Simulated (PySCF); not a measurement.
# C₃H₇AlFN: core binding energies at several levels of theory, part 2 of 4

PySCF 2.14.0. Atoms count from 0. The steps go on from the part before.

**5. Core-electron binding energies: PBE0, X2C**

The job: settings as JSON, then the geometry in Å.

```
{"job": {"kind": "xps", "xc": "PBE0"}, "charge": 0, "multiplicity": 1}
C      2.968251     0.115840    -0.123280
C      1.566067    -0.153498    -0.346743
N      0.451118    -0.376283    -0.531228
Al    -1.514131    -0.813753    -0.848907
C     -2.364132     0.691843     0.164571
F     -3.750740     0.548185     0.043420
H      3.434183     0.456318    -1.059235
H      3.470153    -0.801121     0.218053
H      3.081769     0.895802     0.643288
H     -1.570071    -2.264371    -0.170737
H     -1.554215    -0.711828    -2.447332
H     -2.118490     0.700115     1.244697
H     -2.093785     1.695659    -0.217766
```

With the program's defaults for keys left out, this is: delta-SCF UKS PBE0, pcX-2 on the ionised atom, pcseg-1 elsewhere, spin-free X2C.

Standard output:

```text
ground state, core basis on atom 0 (C), 154 functions
  cycle   1  E = -515.54959475  |g| = 5.11e-01
  cycle   2  E = -515.44118109  |g| = 9.24e-01
  cycle   3  E = -515.60714882  |g| = 1.68e-01
  cycle   4  E = -515.61216513  |g| = 6.79e-02
  cycle   5  E = -515.61307544  |g| = 1.19e-02
  cycle   6  E = -515.61310156  |g| = 3.69e-03
  cycle   7  E = -515.61310498  |g| = 3.83e-04
  E(ground) = -515.61352375 Eh
hole in C 1s of atom 0
  cycle   1  E = -504.29124114  |g| = 1.51e+00
  cycle   2  E = -495.90346778  |g| = 3.55e+00
  cycle   3  E = -504.47284456  |g| = 8.08e-01
  cycle   4  E = -504.67819431  |g| = 6.13e-01
  cycle   5  E = -504.75855985  |g| = 3.45e-01
  cycle   6  E = -504.83067832  |g| = 7.47e-02
  cycle   7  E = -504.83353004  |g| = 1.47e-02
  cycle   8  E = -504.83363357  |g| = 5.00e-03
  cycle   9  E = -504.83365054  |g| = 2.38e-03
  cycle  10  E = -504.83365363  |g| = 8.82e-04
  cycle  11  E = -504.83365448  |g| = 4.99e-04
  E(ion) = -504.83399422 Eh   <S^2> = 0.7618   hole on atom = 1.000   binding energy = 293.326 eV
ground state, core basis on atom 1 (C), 154 functions
  cycle   1  E = -515.61892358  |g| = 6.11e-02
  cycle   2  E = -515.61883383  |g| = 2.90e-02
  cycle   3  E = -515.61869184  |g| = 3.91e-02
  cycle   4  E = -515.61900455  |g| = 6.78e-03
  cycle   5  E = -515.61901485  |g| = 2.67e-04
  E(ground) = -515.61926192 Eh
hole in C 1s of atom 1
  cycle   1  E = -504.27216416  |g| = 1.51e+00
  cycle   2  E = -500.26224390  |g| = 2.61e+00
  cycle   3  E = -504.39873840  |g| = 8.56e-01
  cycle   4  E = -504.64215684  |g| = 6.54e-01
  cycle   5  E = -504.75279189  |g| = 3.71e-01
  cycle   6  E = -504.83429608  |g| = 7.14e-02
  cycle   7  E = -504.83651429  |g| = 4.25e-02
  cycle   8  E = -504.83775884  |g| = 1.84e-02
  cycle   9  E = -504.83819630  |g| = 1.06e-02
  cycle  10  E = -504.83850626  |g| = 6.42e-03
  cycle  11  E = -504.83864717  |g| = 7.64e-03
  cycle  12  E = -504.83868749  |g| = 2.72e-03
  cycle  13  E = -504.83869566  |g| = 5.84e-04
  cycle  14  E = -504.83869565  |g| = 2.81e-04
  E(ion) = -504.83885640 Eh   <S^2> = 1.0288   hole on atom = 1.000   binding energy = 293.350 eV
ground state, core basis on atom 2 (N), 154 functions
  cycle   1  E = -515.62727142  |g| = 7.94e-02
  cycle   2  E = -515.62605232  |g| = 8.42e-02
  cycle   3  E = -515.62696963  |g| = 5.26e-02
  cycle   4  E = -515.62754924  |g| = 8.35e-04
  cycle   5  E = -515.62754692  |g| = 2.12e-04
  E(ground) = -515.62749474 Eh
hole in N 1s of atom 2
  cycle   1  E = -499.98611743  |g| = 1.86e+00
  cycle   2  E = -494.79583920  |g| = 2.99e+00
  cycle   3  E = -499.91876863  |g| = 1.24e+00
  cycle   4  E = -500.61213500  |g| = 4.03e-01
  cycle   5  E = -500.67158592  |g| = 2.07e-01
  cycle   6  E = -500.69035668  |g| = 5.45e-02
  cycle   7  E = -500.69127700  |g| = 2.51e-02
  cycle   8  E = -500.69156105  |g| = 1.48e-02
  cycle   9  E = -500.69173465  |g| = 3.69e-03
  cycle  10  E = -500.69174790  |g| = 1.29e-03
  cycle  11  E = -500.69175635  |g| = 9.43e-04
  cycle  12  E = -500.69175839  |g| = 8.13e-04
  cycle  13  E = -500.69176090  |g| = 5.58e-04
  cycle  14  E = -500.69176272  |g| = 5.09e-04
  cycle  15  E = -500.69176024  |g| = 4.93e-04
  E(ion) = -500.69146350 Eh   <S^2> = 0.7795   hole on atom = 1.000   binding energy = 406.430 eV
ground state, core basis on atom 3 (Al), 165 functions
  cycle   1  E = -515.65620266  |g| = 1.80e-01
  cycle   2  E = -515.65555828  |g| = 7.08e-02
  cycle   3  E = -515.65370194  |g| = 1.16e-01
  cycle   4  E = -515.65654507  |g| = 1.03e-02
  cycle   5  E = -515.65656662  |g| = 1.12e-03
  cycle   6  E = -515.65656592  |g| = 2.55e-04
  E(ground) = -515.65702916 Eh
hole in Al 1s of atom 3
  cycle   1  E = -457.18067690  |g| = 4.02e+00
  cycle   2  E = -457.75291902  |g| = 1.72e+00
  cycle   3  E = -458.07610657  |g| = 5.28e-01
  cycle   4  E = -458.10635911  |g| = 4.70e-01
  cycle   5  E = -458.19953185  |g| = 6.41e-02
  cycle   6  E = -458.20144052  |g| = 1.58e-02
  cycle   7  E = -458.20152494  |g| = 5.16e-03
  cycle   8  E = -458.20153405  |g| = 1.49e-03
  cycle   9  E = -458.20153559  |g| = 2.45e-04
  E(ion) = -458.20198652 Eh   <S^2> = 0.7518   hole on atom = 1.000   binding energy = 1563.431 eV
hole in Al 2p of atom 3
  cycle   1  E = -512.47871862  |g| = 1.08e+00
  cycle   2  E = -512.58524686  |g| = 7.44e-01
  cycle   3  E = -512.71252189  |g| = 3.17e-01
  cycle   4  E = -512.75185533  |g| = 1.01e-01
  cycle   5  E = -512.75589950  |g| = 2.76e-02
  cycle   6  E = -512.75620155  |g| = 7.20e-03
  cycle   7  E = -512.75622039  |g| = 1.52e-03
  cycle   8  E = -512.75622130  |g| = 5.37e-04
  cycle   9  E = -512.75622203  |g| = 1.36e-04
  E(ion) = -512.75666524 Eh   <S^2> = 0.7514   hole on atom = 1.003   binding energy = 78.923 eV
  2p3/2 = 78.660 eV   2p1/2 = 79.102 eV
ground state, core basis on atom 4 (C), 154 functions
  cycle   1  E = -515.61659747  |g| = 6.07e-02
  cycle   2  E = -515.61655177  |g| = 2.85e-02
  cycle   3  E = -515.61655265  |g| = 2.90e-02
  cycle   4  E = -515.61670094  |g| = 7.29e-03
  cycle   5  E = -515.61671234  |g| = 1.17e-03
  cycle   6  E = -515.61671093  |g| = 1.77e-04
  E(ground) = -515.61726662 Eh
hole in C 1s of atom 4
  cycle   1  E = -504.38502963  |g| = 1.50e+00
  cycle   2  E = -502.02350464  |g| = 2.24e+00
  cycle   3  E = -504.70086931  |g| = 7.47e-01
  cycle   4  E = -504.88738145  |g| = 3.73e-01
  cycle   5  E = -504.93854289  |g| = 1.12e-01
  cycle   6  E = -504.94057482  |g| = 8.16e-02
  cycle   7  E = -504.94339634  |g| = 8.23e-03
  cycle   8  E = -504.94343310  |g| = 1.83e-03
  cycle   9  E = -504.94343758  |g| = 8.32e-04
  cycle  10  E = -504.94343853  |g| = 2.49e-04
  E(ion) = -504.94394216 Eh   <S^2> = 0.7655   hole on atom = 1.000   binding energy = 290.436 eV
ground state, core basis on atom 5 (F), 154 functions
  cycle   1  E = -515.66533949  |g| = 1.09e-01
  cycle   2  E = -515.66520262  |g| = 4.21e-02
  cycle   3  E = -515.66516417  |g| = 4.59e-02
  cycle   4  E = -515.66549048  |g| = 3.04e-03
  cycle   5  E = -515.66549262  |g| = 1.22e-03
  cycle   6  E = -515.66549278  |g| = 2.90e-04
  E(ground) = -515.66611482 Eh
hole in F 1s of atom 5
  cycle   1  E = -489.39721320  |g| = 2.59e+00
  cycle   2  E = -489.52086225  |g| = 2.00e+00
  cycle   3  E = -490.28813785  |g| = 2.31e-01
  cycle   4  E = -490.29960688  |g| = 3.69e-02
  cycle   5  E = -490.29983772  |g| = 2.90e-02
  cycle   6  E = -490.30017546  |g| = 8.38e-03
  cycle   7  E = -490.30020733  |g| = 1.67e-03
  cycle   8  E = -490.30020874  |g| = 3.72e-04
  E(ion) = -490.30086453 Eh   <S^2> = 0.7556   hole on atom = 1.000   binding energy = 690.224 eV
```

Run time: 50 s. Hardware: 1 thread of Arm Neoverse V1, shared host; peak memory 0.68 GiB.

Binding energies by hole, beside the orbital energy of the ground state; the difference holds orbital relaxation and, for a density functional, its self-interaction error:

| hole | stands for | environment | ΔSCF (eV; 2p as the shell's mean) | −ε (eV) | ⟨S²⟩ |
| --- | --- | --- | --- | --- | --- |
| C1s on C0 | C0 | methyl carbon α to a nitrile | 293.33 | 281.1 | 0.762 |
| C1s on C1 | C1 | nitrilium-type carbon | 293.35 (doubtful) | 281.8 | 1.029 |
| N1s on N2 | N2 | donor nitrogen of a Lewis adduct | 406.43 | 393.7 | 0.780 |
| Al1s on Al3 | Al3 | aluminium bonded to C, N, 2 H | 1563.43 | 1529.3 | 0.752 |
| Al2p on Al3 | Al3 | aluminium bonded to C, N, 2 H | 78.81 | 72.1 | 0.751 |
| C1s on C4 | C4 | sp3 CH2 bonded to Al and F | 290.44 | 278.7 | 0.765 |
| F1s on F5 | F5 | fluorine on an sp3 carbon | 690.22 | 673.0 | 0.756 |

Doubtful: the ion did not converge, its hole moved, or its ⟨S²⟩ is well above 0.75.

With the spin-orbit splitting: Al3 2p3/2 78.66, 2p1/2 79.10 eV. The table gives each 2p level as the mean over the whole 2p shell (two parts 2p3/2, one part 2p1/2), which differs a little from the single hole in the log.

**6. X-ray photoelectron lines: PBE, X2C**

The job, as its differences from that of step 5:

```diff
@@ -1,2 +1,2 @@
-{"job": {"kind": "xps", "xc": "PBE0"}, "charge": 0, "multiplicity": 1}
+{"job": {"kind": "xps", "xc": "PBE"}, "charge": 0, "multiplicity": 1}
 C      2.968251     0.115840    -0.123280
```

With the program's defaults for keys left out, this is: delta-SCF UKS PBE, pcX-2 on the ionised atom, pcseg-1 elsewhere, spin-free X2C.

Standard output:

```text
ground state, core basis on atom 0 (C), 154 functions
  cycle   1  E = -515.50109778  |g| = 5.65e-01
  cycle   2  E = -515.16482602  |g| = 1.33e+00
  cycle   3  E = -515.56338002  |g| = 2.74e-01
  cycle   4  E = -515.57769698  |g| = 1.39e-01
  cycle   5  E = -515.58148311  |g| = 4.74e-02
  cycle   6  E = -515.58196631  |g| = 8.95e-03
  cycle   7  E = -515.58198722  |g| = 2.81e-03
  cycle   8  E = -515.58198752  |g| = 7.57e-04
  cycle   9  E = -515.58198789  |g| = 2.01e-04
  E(ground) = -515.58250484 Eh
hole in C 1s of atom 0
  cycle   1  E = -504.27702126  |g| = 1.52e+00
  cycle   2  E = -486.06223674  |g| = 4.61e+00
  cycle   3  E = -504.22321793  |g| = 1.11e+00
  cycle   4  E = -504.45981205  |g| = 9.36e-01
  cycle   5  E = -503.06463557  |g| = 1.48e+00
  cycle   6  E = -504.81567064  |g| = 1.44e-01
  cycle   7  E = -504.77135375  |g| = 2.50e-01
  cycle   8  E = -504.82548526  |g| = 4.08e-02
  cycle   9  E = -504.82624558  |g| = 2.40e-02
  cycle  10  E = -504.82657103  |g| = 3.55e-03
  cycle  11  E = -504.82658046  |g| = 1.41e-03
  cycle  12  E = -504.82658247  |g| = 5.89e-04
  cycle  13  E = -504.82658289  |g| = 1.47e-04
  E(ion) = -504.82700978 Eh   <S^2> = 0.7603   hole on atom = 1.000   binding energy = 292.672 eV
ground state, core basis on atom 1 (C), 154 functions
  cycle   1  E = -515.58714940  |g| = 7.57e-02
  cycle   2  E = -515.58656198  |g| = 5.67e-02
  cycle   3  E = -515.58554603  |g| = 8.93e-02
  cycle   4  E = -515.58721720  |g| = 1.51e-02
  cycle   5  E = -515.58727619  |g| = 1.17e-03
  cycle   6  E = -515.58727616  |g| = 4.12e-04
  E(ground) = -515.58757355 Eh
hole in C 1s of atom 1
  cycle   1  E = -504.26452334  |g| = 1.52e+00
  cycle   2  E = -493.88862457  |g| = 3.73e+00
  cycle   3  E = -504.04766645  |g| = 1.28e+00
  cycle   4  E = -504.43600895  |g| = 9.55e-01
  cycle   5  E = -503.91839712  |g| = 1.13e+00
  cycle   6  E = -504.78406565  |g| = 3.20e-01
  cycle   7  E = -503.94135162  |g| = 1.12e+00
  cycle   8  E = -504.38365719  |g| = 7.90e-01
  cycle   9  E = -504.61119769  |g| = 5.67e-01
  cycle  10  E = -504.72888960  |g| = 3.85e-01
  cycle  11  E = -504.80836147  |g| = 2.12e-01
  cycle  12  E = -504.84056149  |g| = 6.87e-02
  cycle  13  E = -504.84284818  |g| = 4.40e-02
  cycle  14  E = -504.84446665  |g| = 1.02e-02
  cycle  15  E = -504.84455031  |g| = 2.58e-03
  cycle  16  E = -504.84455625  |g| = 7.15e-04
  cycle  17  E = -504.84455625  |g| = 3.11e-04
  E(ion) = -504.84476291 Eh   <S^2> = 0.9379   hole on atom = 1.000   binding energy = 292.327 eV
ground state, core basis on atom 2 (N), 154 functions
  cycle   1  E = -515.59580316  |g| = 9.90e-02
  cycle   2  E = -515.59136236  |g| = 1.51e-01
  cycle   3  E = -515.59445688  |g| = 9.06e-02
  cycle   4  E = -515.59621552  |g| = 2.80e-03
  cycle   5  E = -515.59621886  |g| = 9.15e-04
  cycle   6  E = -515.59621915  |g| = 2.03e-04
  E(ground) = -515.59611435 Eh
hole in N 1s of atom 2
  cycle   1  E = -499.97496584  |g| = 1.88e+00
  cycle   2  E = -493.18746962  |g| = 3.45e+00
  cycle   3  E = -499.51047076  |g| = 1.58e+00
  cycle   4  E = -500.57843839  |g| = 4.99e-01
  cycle   5  E = -497.78274699  |g| = 1.86e+00
  cycle   6  E = -500.53774430  |g| = 5.10e-01
  cycle   7  E = -500.65871977  |g| = 1.99e-01
  cycle   8  E = -500.67436858  |g| = 1.34e-01
  cycle   9  E = -500.58369958  |g| = 3.58e-01
  cycle  10  E = -500.64820479  |g| = 2.24e-01
  cycle  11  E = -500.67869025  |g| = 1.19e-01
  cycle  12  E = -500.69139650  |g| = 1.16e-02
  cycle  13  E = -500.69150307  |g| = 2.65e-03
  cycle  14  E = -500.69149156  |g| = 3.97e-03
  cycle  15  E = -500.69150717  |g| = 7.54e-04
  cycle  16  E = -500.69150714  |g| = 4.09e-04
  E(ion) = -500.69109875 Eh   <S^2> = 0.8534   hole on atom = 1.000   binding energy = 405.586 eV
ground state, core basis on atom 3 (Al), 165 functions
  cycle   1  E = -515.62535324  |g| = 2.30e-01
  cycle   2  E = -515.62318349  |g| = 1.15e-01
  cycle   3  E = -515.61224341  |g| = 2.49e-01
  cycle   4  E = -515.62568412  |g| = 2.59e-02
  cycle   5  E = -515.62582184  |g| = 4.68e-03
  cycle   6  E = -515.62582988  |g| = 8.41e-04
  cycle   7  E = -515.62582770  |g| = 4.13e-04
  E(ground) = -515.62643282 Eh
hole in Al 1s of atom 3
  cycle   1  E = -457.17471969  |g| = 4.04e+00
  cycle   2  E = -457.32985013  |g| = 2.14e+00
  cycle   3  E = -457.66844263  |g| = 1.05e+00
  cycle   4  E = -457.89698374  |g| = 8.34e-01
  cycle   5  E = -458.18764730  |g| = 1.96e-01
  cycle   6  E = -458.20380966  |g| = 7.28e-02
  cycle   7  E = -458.20542889  |g| = 2.67e-02
  cycle   8  E = -458.20572534  |g| = 8.23e-03
  cycle   9  E = -458.20576149  |g| = 1.68e-03
  cycle  10  E = -458.20576331  |g| = 6.11e-04
  cycle  11  E = -458.20576369  |g| = 1.10e-04
  E(ion) = -458.20635435 Eh   <S^2> = 0.7514   hole on atom = 1.000   binding energy = 1562.480 eV
hole in Al 2p of atom 3
  cycle   1  E = -512.45114919  |g| = 1.08e+00
  cycle   2  E = -512.35826957  |g| = 1.01e+00
  cycle   3  E = -512.57503242  |g| = 5.93e-01
  cycle   4  E = -512.71664151  |g| = 1.89e-01
  cycle   5  E = -512.73025911  |g| = 7.72e-02
  cycle   6  E = -512.73230530  |g| = 2.55e-02
  cycle   7  E = -512.73257955  |g| = 5.67e-03
  cycle   8  E = -512.73259362  |g| = 1.25e-03
  cycle   9  E = -512.73259423  |g| = 4.87e-04
  E(ion) = -512.73317554 Eh   <S^2> = 0.7511   hole on atom = 1.003   binding energy = 78.730 eV
  2p3/2 = 78.445 eV   2p1/2 = 78.901 eV
ground state, core basis on atom 4 (C), 154 functions
  cycle   1  E = -515.58522190  |g| = 7.73e-02
  cycle   2  E = -515.58473585  |g| = 6.01e-02
  cycle   3  E = -515.58478367  |g| = 5.87e-02
  cycle   4  E = -515.58531087  |g| = 2.59e-02
  cycle   5  E = -515.58545060  |g| = 3.55e-03
  cycle   6  E = -515.58545440  |g| = 4.32e-04
  E(ground) = -515.58616137 Eh
hole in C 1s of atom 4
  cycle   1  E = -504.36504827  |g| = 1.51e+00
  cycle   2  E = -501.38910818  |g| = 2.56e+00
  cycle   3  E = -504.54451675  |g| = 9.37e-01
  cycle   4  E = -504.81566171  |g| = 5.47e-01
  cycle   5  E = -504.91840931  |g| = 1.52e-01
  cycle   6  E = -504.91876791  |g| = 1.37e-01
  cycle   7  E = -504.92687862  |g| = 1.34e-02
  cycle   8  E = -504.92696178  |g| = 2.31e-03
  cycle   9  E = -504.92696557  |g| = 5.89e-04
  cycle  10  E = -504.92696511  |g| = 3.25e-04
  E(ion) = -504.92762499 Eh   <S^2> = 0.7624   hole on atom = 1.000   binding energy = 290.034 eV
ground state, core basis on atom 5 (F), 154 functions
  cycle   1  E = -515.63421027  |g| = 1.37e-01
  cycle   2  E = -515.63369464  |g| = 6.46e-02
  cycle   3  E = -515.63305479  |g| = 9.07e-02
  cycle   4  E = -515.63436185  |g| = 1.05e-02
  cycle   5  E = -515.63438683  |g| = 2.45e-03
  cycle   6  E = -515.63438723  |g| = 6.52e-04
  cycle   7  E = -515.63438733  |g| = 1.13e-04
  E(ground) = -515.63517392 Eh
hole in F 1s of atom 5
  cycle   1  E = -489.36805118  |g| = 2.61e+00
  cycle   2  E = -487.63694602  |g| = 2.70e+00
  cycle   3  E = -489.54994081  |g| = 1.03e+00
  cycle   4  E = -490.20389921  |g| = 4.26e-01
  cycle   5  E = -490.26897697  |g| = 1.19e-01
  cycle   6  E = -490.27154120  |g| = 8.22e-02
  cycle   7  E = -490.27453653  |g| = 1.65e-02
  cycle   8  E = -490.27465063  |g| = 4.66e-03
  cycle   9  E = -490.27466216  |g| = 1.17e-03
  cycle  10  E = -490.27466257  |g| = 1.90e-04
  E(ion) = -490.27550158 Eh   <S^2> = 0.7545   hole on atom = 1.000   binding energy = 690.072 eV
```

Wall time 26 s (1 thread of Arm Neoverse V1, shared host); peak memory 0.55 GiB.

The holes in one table. −ε is the ground-state orbital energy:

```csv
hole,stands for,environment,ΔSCF (eV; 2p as the shell's mean),−ε (eV),⟨S²⟩
C1s on C0,C0,methyl carbon α to a nitrile,292.67,271.7,0.760
C1s on C1,C1,nitrilium-type carbon,292.33 (doubtful),272.2,0.938
N1s on N2,N2,donor nitrogen of a Lewis adduct,405.59 (doubtful),382.6,0.853
Al1s on Al3,Al3,"aluminium bonded to C, N, 2 H",1562.48,1508.0,0.751
Al2p on Al3,Al3,"aluminium bonded to C, N, 2 H",78.60,67.3,0.751
C1s on C4,C4,sp3 CH2 bonded to Al and F,290.03,269.4,0.762
F1s on F5,F5,fluorine on an sp3 carbon,690.07,659.1,0.755
```

Doubtful: the ion did not converge, its hole moved, or its ⟨S²⟩ is well above 0.75.

With the spin-orbit splitting: Al3 2p3/2 78.44, 2p1/2 78.90 eV. The table gives each 2p level as the mean over the whole 2p shell (two parts 2p3/2, one part 2p1/2), which differs a little from the single hole in the log.

[end of part 2 of 4]
